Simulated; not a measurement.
**Ta2As5: further runs on a relaxed guess**

The task, for Ta2As5: compute bands, density of states and charges.

Computed with an electronic-structure code (DFT PBE, scalar-relativistic, plane waves, PAW, unless a step's input says otherwise).

1 further run of the same task is left out (it didn't finish). Runs told in other sessions of the task aren't counted.

### 1 The structure to begin with

Symmetry: P6/mmm, No. 191, hexagonal system. Conventional cell: a = 4.625 Å, b = 4.625 Å, c = 8.587 Å, α = 90.00°, β = 90.00°, γ = 120.00°. Around Ta (site symmetry -6m2) lie 2 As at 2.65 Å and 3 Ta at 2.67 Å. As (site symmetry 3m) is surrounded by 1 Ta at 2.65 Å and 3 As at 2.67 Å. As (site symmetry 6/mmm) is surrounded by 12 As at 3.14 Å.

As a file:

```cif
data_structure
_symmetry_space_group_name_H-M 'P6/mmm'
_symmetry_Int_Tables_number 191
_cell_length_a 4.6252
_cell_length_b 4.6252
_cell_length_c 8.5866
_cell_angle_alpha 90.000
_cell_angle_beta 90.000
_cell_angle_gamma 120.000
_cell_volume 159.08
loop_
_atom_site_label
_atom_site_type_symbol
_atom_site_symmetry_multiplicity
_atom_site_Wyckoff_symbol
_atom_site_fract_x
_atom_site_fract_y
_atom_site_fract_z
_atom_site_occupancy
Ta1 Ta 2 d 0.33333 0.66667 0.50000 1
As1 As 4 h 0.33333 0.66667 0.80804 1
As2 As 1 a 0.00000 0.00000 0.00000 1
```

It is the end of an earlier relaxation with the same method, from a generated guess; it is a trial structure. At a tolerance of 0.05 Å it has space group P6/mmm (No. 191); it has 22.73 Å³/atom, an uncorrected energy of +0.75 eV/atom over the elements.

### 2 Static run: bands, density of states and charges

File input.yaml:

```yaml
crystal:
  lattice:
    - [4.625186172, 0.0, 0.0]
    - [-2.312593086, 4.0055287221, 0.0]
    - [0.0, 0.0, 8.5866064814]
  atoms:
    - { symbol: Ta, position: [0.3333333333, 0.6666666667, 0.5] }
    - { symbol: Ta, position: [0.6666666667, 0.3333333333, 0.5] }
    - { symbol: As, position: [0.3333333333, 0.6666666667, 0.8080448273] }
    - { symbol: As, position: [0.3333333333, 0.6666666667, 0.1919551727] }
    - { symbol: As, position: [0.6666666667, 0.3333333333, 0.1919551727] }
    - { symbol: As, position: [0.6666666667, 0.3333333333, 0.8080448273] }
    - { symbol: As, position: [0.0, 0.0, 0.0] }
basis:
  ecutwfc: 420
kpoints:
  mp_grid: { grid: [12, 12, 6] }
  band_path:
    path:
      - [[0.0, 0.0, 0.0], [0.5, 0.0, 0.0], [0.33333333, 0.33333333, 0.0], [0.0, 0.0, 0.0], [0.0, 0.0, 0.5], [0.5, 0.0, 0.5], [0.33333333, 0.33333333, 0.5], [0.0, 0.0, 0.5]]
      - [[0.5, 0.0, 0.5], [0.5, 0.0, 0.0]]
      - [[0.33333333, 0.33333333, 0.5], [0.33333333, 0.33333333, 0.0]]
    npoints: 14
hamiltonian:
  xc: pbe
scf:
  occupations: { method: gaussian, width: 0.1 }
  n_extra_bands: 17
output:
  forces: true
  stress: true
  eigenvalues: true
  populations: true
  dos: { projected: true, de: 0.02, nscf_kmesh: { grid: [15, 15, 8] } }
  bader: true
  write_density: true
  write_potential: true
  elf: true
  volumetric_format: npy
```

The run is started by

```
$ dft run input.yaml --threads 1 --pin off --max-ram 2560MiB --backend cpu --events-out ev --progress --plain --runs-dir out
```

Standard output:

```text
Warning: RAYON_NUM_THREADS=1 ignored (pool sized by the plan → 1); use --threads N
scf.n_extra_bands = 17 over 51 filled bands (N_el = 101.0): the run solves 68 bands
Engine: dft, x86_64-unknown-linux-gnu
Pseudopotentials: kind: paw
Pseudopotential: Ta, paw, valence charge 13, recommended cutoff 420 eV (normal), Ta.paw
Pseudopotential: As, paw, valence charge 15, recommended cutoff 420 eV (normal), As.paw
Functional definition: PBE
  parameter kappa = 0.804
  parameter beta = 0.06672455060314922
  exchange = pbe_x(kappa = kappa, mu = beta*pi^2/3)
  correlation = pbe_c(beta = beta)
Crystal: 7 atoms, lattice volume = 159.078 Å³
Basis set: ecut = 420 eV, 3107 PW (Γ), exchange–correlation on 64×64×120 points (8 copies of the dense FFT grid, shifted against one another)
Bands: 68, of which v1, the nominal top of the filled ones, is band 51 counted from 1 (50 counted from 0)
Symmetry: 24 space group operations
Space group: P6/mmm (ITA 191), of the structure as read, at distance tolerance 5.4e-5 Å
k-points: 76 of 864
Non-local potential: Ta, projectors of the file, l = 0: 3, l = 1: 2, l = 2: 2, l = 3: 1
Non-local potential: As, projectors of the file, l = 0: 2, l = 1: 2, l = 2: 3, l = 3: 1
PAW form: soft (Blöchl's): semilocal exchange-correlation on the pseudo side does not see the compensation charge
PAW one-centre angular grid: Ta, 590 points (default); XC on 64 Gauss nodes
PAW one-centre angular grid: As, 590 points (default); XC on 64 Gauss nodes
Initial density: superposition of atomic densities (neutral atoms: chi_scale 0, normalization atom), corrected by the library's trained network
Initial wavefunctions: pseudopotential atomic-orbital guess
Functional: x = pbe(κ = 0.804, μ = 0.2195149727645171), c = pbe(β = 0.06672455060314922)
SCF iter   1: F=—  HF=-44140.014573 eV  |F-HF|=—  |Δ(HF+E_count)|=         —  Δρ=7.80e-3  dr2=6.88e-1  ethr=1.77e-3  ⟨swp⟩=5.4  Hψ=19388  notcnv=0  defer=42
preconditioner: auto → LDOS  [metal: Δε(μ)=0.009 eV  Ē_g=8.520 eV  σ=0.100 eV  W_gap=0.05  n_scr=36 (ndim 8)  ℏωp=17.4 eV  f_vac=0.034  D(μ)=3.96/eV (n_scr^D=22)  β→1.0]
SCF iter   2: F=—  HF=-44139.970252 eV  |F-HF|=—  |Δ(HF+E_count)|=   4.43e-2  Δρ=3.19e-3  dr2=8.34e-2  ethr=6.81e-4  ⟨swp⟩=2.0  Hψ=6346  notcnv=0  defer=633
SCF iter   3: F=—  HF=-44139.964463 eV  |F-HF|=—  |Δ(HF+E_count)|=   5.79e-3  Δρ=5.42e-4  dr2=2.60e-3  ethr=8.26e-5  ⟨swp⟩=2.0  Hψ=5098  notcnv=0  defer=632
SCF iter   4: F=—  HF=-44139.964334 eV  |F-HF|=—  |Δ(HF+E_count)|=   1.29e-4  Δρ=1.82e-4  dr2=9.67e-5  ethr=2.58e-6  ⟨swp⟩=2.0  Hψ=5599  notcnv=0  defer=632
SCF iter   5: F=—  HF=-44139.964339 eV  |F-HF|=—  |Δ(HF+E_count)|=   5.17e-6  Δρ=5.01e-5  dr2=2.90e-6  ethr=9.57e-8  ⟨swp⟩=2.0  Hψ=6071  notcnv=0  defer=562
SCF iter   6: F=—  HF=-44139.964342 eV  |F-HF|=—  |Δ(HF+E_count)|=   3.00e-6  Δρ=1.04e-5  dr2=1.24e-7  ethr=2.88e-9  ⟨swp⟩=2.0  Hψ=5725  notcnv=0  defer=562
SCF iter   7: F=-44139.964342 eV  HF=-44139.964342 eV  |F-HF|=2.13e-8  |Δ(HF+E_count)|=   1.43e-7  Δρ=2.15e-6  dr2=1.19e-8  ethr=9.90e-11  ⟨swp⟩=13.3  Hψ=35590  notcnv=0
SCF 1 converged in 7 iterations: F = -44139.964342 eV  dr2 = 1.19e-8
NSCF: frozen V_eff on 129 k-points
NSCF: frozen V_eff on 135 k-points
SCF converged after 7 iterations
Free energy (F): -44139.964342 eV
Harris-Foulkes:  -44139.964342 eV  (|F-HF|=2.13e-8)
Internal energy: -44139.943667 eV  (E = F + TS)
E sigma→0 (E₀):  -44139.954004 eV
Entropy (-TS):   -0.020676 eV (-2.954 meV/atom)
Fermi energy:    10.956114 eV
--- Per-component energies (eV) ---
  E_band       = -1540.299851
  E_kinetic    = 1238.324480
  E_local      = -10650.454307  (includes V_loc(G=0)·N_el)
  E_nonlocal   = -3321.901906
  E_hartree    = 5525.127473
  E_xc         = -828.746944
  E_vxc        = -798.393390  (∫ρ·V_xc dr)
  E_paw        = -25964.678835  (= ΣΔE_a)
  E_vpaw       = 941.878989  (= ΣTr[D̂ρ^β])
  E_aug_tail   = 0.000344  (compensation charges beyond the density's cutoff)
  E_ewald      = -10137.613971
  E_smearing   = -0.020676  (= −TS)
  E_closure    = -0.000000  (closes the sum)
  Σ components = -44139.964342   (vs F -44139.964342, Δ=0.00e0)
--- Forces (eV/Å), atoms counted from 1 ---
  atom   1  Ta     0.00000000     0.00000000     0.00000000
  atom   2  Ta    -0.00000000    -0.00000000     0.00000000
  atom   3  As     0.00000000     0.00000000     0.00350206
  atom   4  As     0.00000000     0.00000000    -0.00350206
  atom   5  As     0.00000000    -0.00000000    -0.00350206
  atom   6  As     0.00000000    -0.00000000     0.00350206
  atom   7  As     0.00000000    -0.00000000     0.00000000
  max |Σ_I F_I| component: 5.09e-17 eV/Å
--- Stress (GPa, compression-positive) ---
        0.027504       0.000000       0.000000
       -0.000000       0.027504       0.000000
        0.000000       0.000000      -0.003695
  P = ⅓ Tr σ = 0.0171 GPa (0.171 kbar)
--- Band table (eV; the first three rows and the last of 76) ---
  k-point 0: bands = ["-56.4183", "-56.2470", "-25.2495", "-25.2495", "-25.2043", "-25.2043", "-25.1886", "-25.1057", "-25.1057", "-25.1056", "-25.1056", "-25.0702", "-25.0702", "-25.0692", "-25.0692", "-24.9971", "-24.9971", "-24.9952", "-24.9952", "-24.9937", "-24.9886", "-24.9741", "-24.9741", "-24.9723", "-24.9723", "-24.9483", "-24.9446", "-23.3085", "-23.3085", "-23.1848", "-22.9310", "-22.3651", "-22.3651", "-3.0889", "-1.8323", "1.1819", "2.8864", "3.7296", "5.7894", "7.1669", "7.1669", "7.3233", "7.3233", "8.0800", "8.1497", "8.4919", "8.4919", "9.4257", "11.2052", "11.2207", "11.2207", "11.3372", "11.3372", "11.3840", "11.3840", "11.9420", "11.9420", "13.2929", "13.6053", "14.4565", "14.4565", "14.8109", "14.8109", "16.5067", "16.5067", "17.0215", "17.5652", "18.1109"]
  k-point 1: bands = ["-56.4183", "-56.2470", "-25.2495", "-25.2495", "-25.2043", "-25.2043", "-25.1886", "-25.1057", "-25.1057", "-25.1056", "-25.1056", "-25.0702", "-25.0702", "-25.0692", "-25.0692", "-24.9970", "-24.9970", "-24.9957", "-24.9953", "-24.9953", "-24.9866", "-24.9741", "-24.9741", "-24.9723", "-24.9723", "-24.9506", "-24.9423", "-23.3085", "-23.3085", "-23.1848", "-22.9310", "-22.3651", "-22.3651", "-3.0633", "-1.8898", "1.2438", "2.9303", "3.6594", "5.8150", "7.0549", "7.0549", "7.4607", "7.4607", "7.8515", "8.2161", "8.4901", "8.4901", "9.6213", "11.0557", "11.0557", "11.1825", "11.2401", "11.2401", "11.6483", "11.6483", "11.9695", "11.9695", "12.8519", "13.9186", "13.9186", "14.0065", "15.3059", "15.3059", "16.7342", "16.7342", "17.4299", "17.4536", "18.0983"]
  k-point 2: bands = ["-56.4183", "-56.2471", "-25.2495", "-25.2495", "-25.2044", "-25.2044", "-25.1886", "-25.1057", "-25.1057", "-25.1056", "-25.1056", "-25.0702", "-25.0702", "-25.0692", "-25.0692", "-24.9982", "-24.9967", "-24.9967", "-24.9955", "-24.9955", "-24.9841", "-24.9740", "-24.9740", "-24.9724", "-24.9724", "-24.9531", "-24.9397", "-23.3085", "-23.3085", "-23.1848", "-22.9310", "-22.3651", "-22.3651", "-3.0053", "-2.0080", "1.3661", "3.0538", "3.4851", "5.8784", "6.9457", "6.9457", "7.5151", "7.6233", "7.6233", "8.2309", "8.4864", "8.4864", "10.1668", "10.9229", "10.9229", "11.0658", "11.0658", "11.1638", "11.9414", "12.0068", "12.0068", "12.0700", "12.0700", "13.2662", "13.2662", "15.0024", "15.7894", "15.7894", "17.1614", "17.3461", "17.3461", "17.7563", "18.2320"]
  k-point 75: bands = ["-56.3333", "-56.3333", "-25.2493", "-25.2493", "-25.2037", "-25.2037", "-25.1884", "-25.1306", "-25.1304", "-25.0925", "-25.0925", "-25.0920", "-25.0920", "-25.0447", "-25.0447", "-24.9996", "-24.9983", "-24.9855", "-24.9855", "-24.9840", "-24.9840", "-24.9717", "-24.9717", "-24.9713", "-24.9702", "-24.9563", "-24.9563", "-23.4242", "-23.0587", "-23.0587", "-22.8437", "-22.8437", "-22.2348", "-0.5327", "-0.5327", "-0.1258", "-0.1258", "0.1140", "5.4173", "6.4800", "7.1818", "7.1818", "8.2789", "8.2789", "8.9765", "9.7328", "9.7328", "10.1350", "10.1350", "10.5192", "11.1533", "11.5410", "11.5410", "12.5703", "12.5703", "13.3990", "13.9161", "13.9161", "14.1527", "14.1527", "14.6078", "15.5676", "16.7484", "17.1233", "17.7558", "17.7558", "17.8133", "19.2282"]
--- Löwdin populations: 7 sites ---
  site symbol       q [e]
     0     Ta     12.8398
     1     Ta     12.8398
     2     As     14.9992
     3     As     14.9992
     4     As     14.9992
     5     As     14.9992
     6     As     14.9919
  spilling = 0.003286 (of n_electrons = 101.000000)
--- Bader charges: 7 sites ---
  site symbol  charge [e]  shift [e]
     0     Ta      0.3870     0.0009
     1     Ta      0.3870     0.0009
     2     As     -0.2011     0.0005
     3     As     -0.2011     0.0005
     4     As     -0.2011     0.0005
     5     As     -0.2011     0.0005
     6     As      0.0303     0.0000
  estimated error of the sums over rays = 3.2e-4 e
```

It took 1.7 min on 1 thread of Intel Xeon 6975P-C (Granite Rapids), shared host; peak memory 1.1 GiB.

Per atom:

| atom | Löwdin electrons | Bader charge (e) | Bader volume (Å³) |
| --- | --- | --- | --- |
| Ta1 | 12.84 | +0.39 | 24.2 |
| Ta2 | 12.84 | +0.39 | 24.2 |
| As3 | 15.00 | -0.20 | 21.9 |
| As4 | 15.00 | -0.20 | 21.9 |
| As5 | 15.00 | -0.20 | 21.9 |
| As6 | 15.00 | -0.20 | 21.9 |
| As7 | 14.99 | +0.03 | 23.1 |

The Löwdin counts miss 0.33 of the 101 electrons, which the atomic orbitals do not span, so they are no charges.

From bands.tsv, the levels nearest the Fermi level at the path's corners, in eV from the Fermi level:

```tsv
point	band 47	band 48	band 49	band 50	band 51	band 52	band 53	band 54
Γ	-2.46	-1.53	0.25	0.27	0.27	0.38	0.38	0.43
M	-1.35	-1.26	-0.63	-0.18	0.10	0.96	1.02	1.45
K	-1.12	-1.12	-0.49	-0.49	0.04	0.04	1.13	1.59
Γ	-2.46	-1.53	0.25	0.27	0.27	0.38	0.38	0.43
A	-2.47	-0.08	-0.08	-0.08	0.03	0.03	0.13	0.21
L	-1.35	-1.13	-1.13	-0.58	0.48	0.81	1.05	1.38
H	-1.22	-0.82	-0.82	-0.44	0.20	0.58	0.58	1.61
A	-2.47	-0.08	-0.08	-0.08	0.03	0.03	0.13	0.21
L	-1.35	-1.13	-1.13	-0.58	0.48	0.81	1.05	1.38
M	-1.35	-1.26	-0.63	-0.18	0.10	0.96	1.02	1.45
H	-1.22	-0.82	-0.82	-0.44	0.20	0.58	0.58	1.61
K	-1.12	-1.12	-0.49	-0.49	0.04	0.04	1.13	1.59
```

Counts of states by energy window (eV from the Fermi level), total and by projection:

```
from  to  total  Ta 6s  Ta 5d  As 4p
  -8  -7   0.17   0.00   0.00   0.01
  -7  -6   0.00   0.00   0.00   0.00
  -6  -5   2.28   0.20   0.12   1.89
  -5  -4   3.41   0.19   0.21   2.84
  -4  -3   3.10   0.23   0.28   2.35
  -3  -2   4.46   0.34   0.98   2.71
  -2  -1   5.93   0.38   2.83   2.34
  -1   0   5.74   0.10   3.26   2.02
   0   1   4.60   0.08   1.69   2.44
   1   2   5.97   0.24   2.45   2.70
   2   3   5.29   0.22   1.90   2.65
   3   4   4.12   0.21   1.55   1.75
   4   5   3.72   0.13   1.16   1.59
   5   6   3.74   0.16   0.98   1.26
```

A further 76 or so states lie below the table's range.

Density in a lattice plane of the grid's cell (edges 4.63 and 8.59 Å, at 0.333 of the third edge), which holds Ta and As.

Values in e/Å³, 12 rows by 6 columns:
```
 0.13  0.17  0.13  0.26  0.62  0.26
 0.17  0.17  0.17  0.91 23.44  0.91
 0.13  0.12  0.13  0.57  6.94  0.57
 0.09  0.08  0.09  0.23  0.47  0.23
 0.15  0.11  0.15  0.45  2.52  0.44
 0.24  0.19  0.24  1.95  3.36  1.94
 0.15  0.11  0.15  0.45  2.52  0.44
 0.09  0.08  0.09  0.23  0.47  0.23
 0.13  0.12  0.13  0.57  6.94  0.57
 0.17  0.17  0.17  0.91 23.44  0.91
 0.13  0.17  0.13  0.26  0.62  0.26
 0.11  0.17  0.11  0.09  0.12  0.09
```
Columns run along the first of these edges and rows up along the second, over one cell in 6 and 12 even steps from the bottom left corner. Atoms in the plane (fractional): Ta at (0.67, 0.50), As at (0.67, 0.19), As at (0.67, 0.81).

ELF in the same plane.

Values, 12 rows by 6 columns:
```
0.20 0.29 0.20 0.57 0.73 0.57
0.29 0.36 0.29 0.63 0.27 0.63
0.24 0.29 0.24 0.60 0.44 0.60
0.24 0.19 0.24 0.47 0.63 0.47
0.39 0.16 0.39 0.19 0.71 0.18
0.48 0.22 0.48 0.64 0.03 0.64
0.39 0.16 0.39 0.19 0.71 0.18
0.24 0.19 0.24 0.47 0.63 0.47
0.24 0.29 0.24 0.60 0.44 0.60
0.29 0.36 0.29 0.63 0.27 0.63
0.20 0.29 0.20 0.57 0.73 0.57
0.18 0.37 0.18 0.10 0.16 0.10
```
Columns run along the first of these edges and rows up along the second, over one cell in 6 and 12 even steps from the bottom left corner. Atoms in the plane (fractional): Ta at (0.67, 0.50), As at (0.67, 0.19), As at (0.67, 0.81).

Both are smooth fields of the valence electrons: close to the nuclei they are not physical.

The highest ELF values outside the cores: 0.75 on the As–Ta line, 0.9 Å from As; 0.75 in the shell around As, 0.8 Å from As; 0.49 between the atoms, 1.5 Å from Ta.

### 3 A run with other settings

File input.yaml:

```yaml
crystal:
  lattice:
    - [4.625186172, 0.0, 0.0]
    - [-2.312593086, 4.0055287221, 0.0]
    - [0.0, 0.0, 8.5866064814]
  atoms:
    - { symbol: Ta, position: [0.3333333333, 0.6666666667, 0.5] }
    - { symbol: Ta, position: [0.6666666667, 0.3333333333, 0.5] }
    - { symbol: As, position: [0.3333333333, 0.6666666667, 0.8080448273] }
    - { symbol: As, position: [0.3333333333, 0.6666666667, 0.1919551727] }
    - { symbol: As, position: [0.6666666667, 0.3333333333, 0.1919551727] }
    - { symbol: As, position: [0.6666666667, 0.3333333333, 0.8080448273] }
    - { symbol: As, position: [0.0, 0.0, 0.0] }
basis:
  ecutwfc: "20 eV"
kpoints:
  mp_grid: { grid: [12, 12, 6] }
hamiltonian:
  xc: pbe
scf:
  occupations: { method: gaussian, width: 0.1 }
  max_iter: 100
output:
  forces: true
  eigenvalues: true
  stress: true
```

The run is started by

```
$ dft run input.yaml --threads 1 --pin off --max-ram 2560MiB --backend cpu --events-out ev --progress --plain --runs-dir out
```

Standard output:

```text
Error: inconsistent input (basis.ecutwfc, kpoints): the smallest per-k basis holds n_pw = 24 plane waves (k-point 72, counted from 0 among those solved) but the deck needs at least 52 band(s) per channel, and no run solves more bands than the smallest per-k basis has plane waves; raise basis.ecutwfc until the smallest per-k basis, which caps the automatic band count, holds at least 52 plane waves
```

Wall time 0.06 s (1 thread of Intel Xeon 6975P-C (Granite Rapids), shared host); peak memory 0.072 GiB.

### 4 Why it ended so

The program refused the input before any cycle. The line that matters: «inconsistent input (basis.ecutwfc, kpoints): the smallest per-k basis holds n_pw = 24 plane waves (k-point 72, counted from 0 among those solved) but the deck needs at least 52 band(s) per channel ...»

The suspect setting: basis.ecutwfc is 20 eV. The basis cutoff is far too low: the plane waves can't represent the orbitals near the cores. At this value the smallest basis holds 24 plane waves, fewer than the 52 bands to be solved.

Fix: set basis.ecutwfc to 420.

### 5 Results

```
                 quantity                          value
                      gap                   none (metal)
states at the Fermi level           4.87 per eV per cell
            Bader charges  Ta +0.39, As -0.20 to +0.03 e
```

There is no gap at this level. Of the projected weight within 0.25 eV of the Fermi level, the largest part is Ta 5d (54 %) and As 4p (41 %). Bader charges reach 0.4 e, so charge transfer in this metal is small. Spin-orbit coupling is left out, which matters for the bands of Ta.
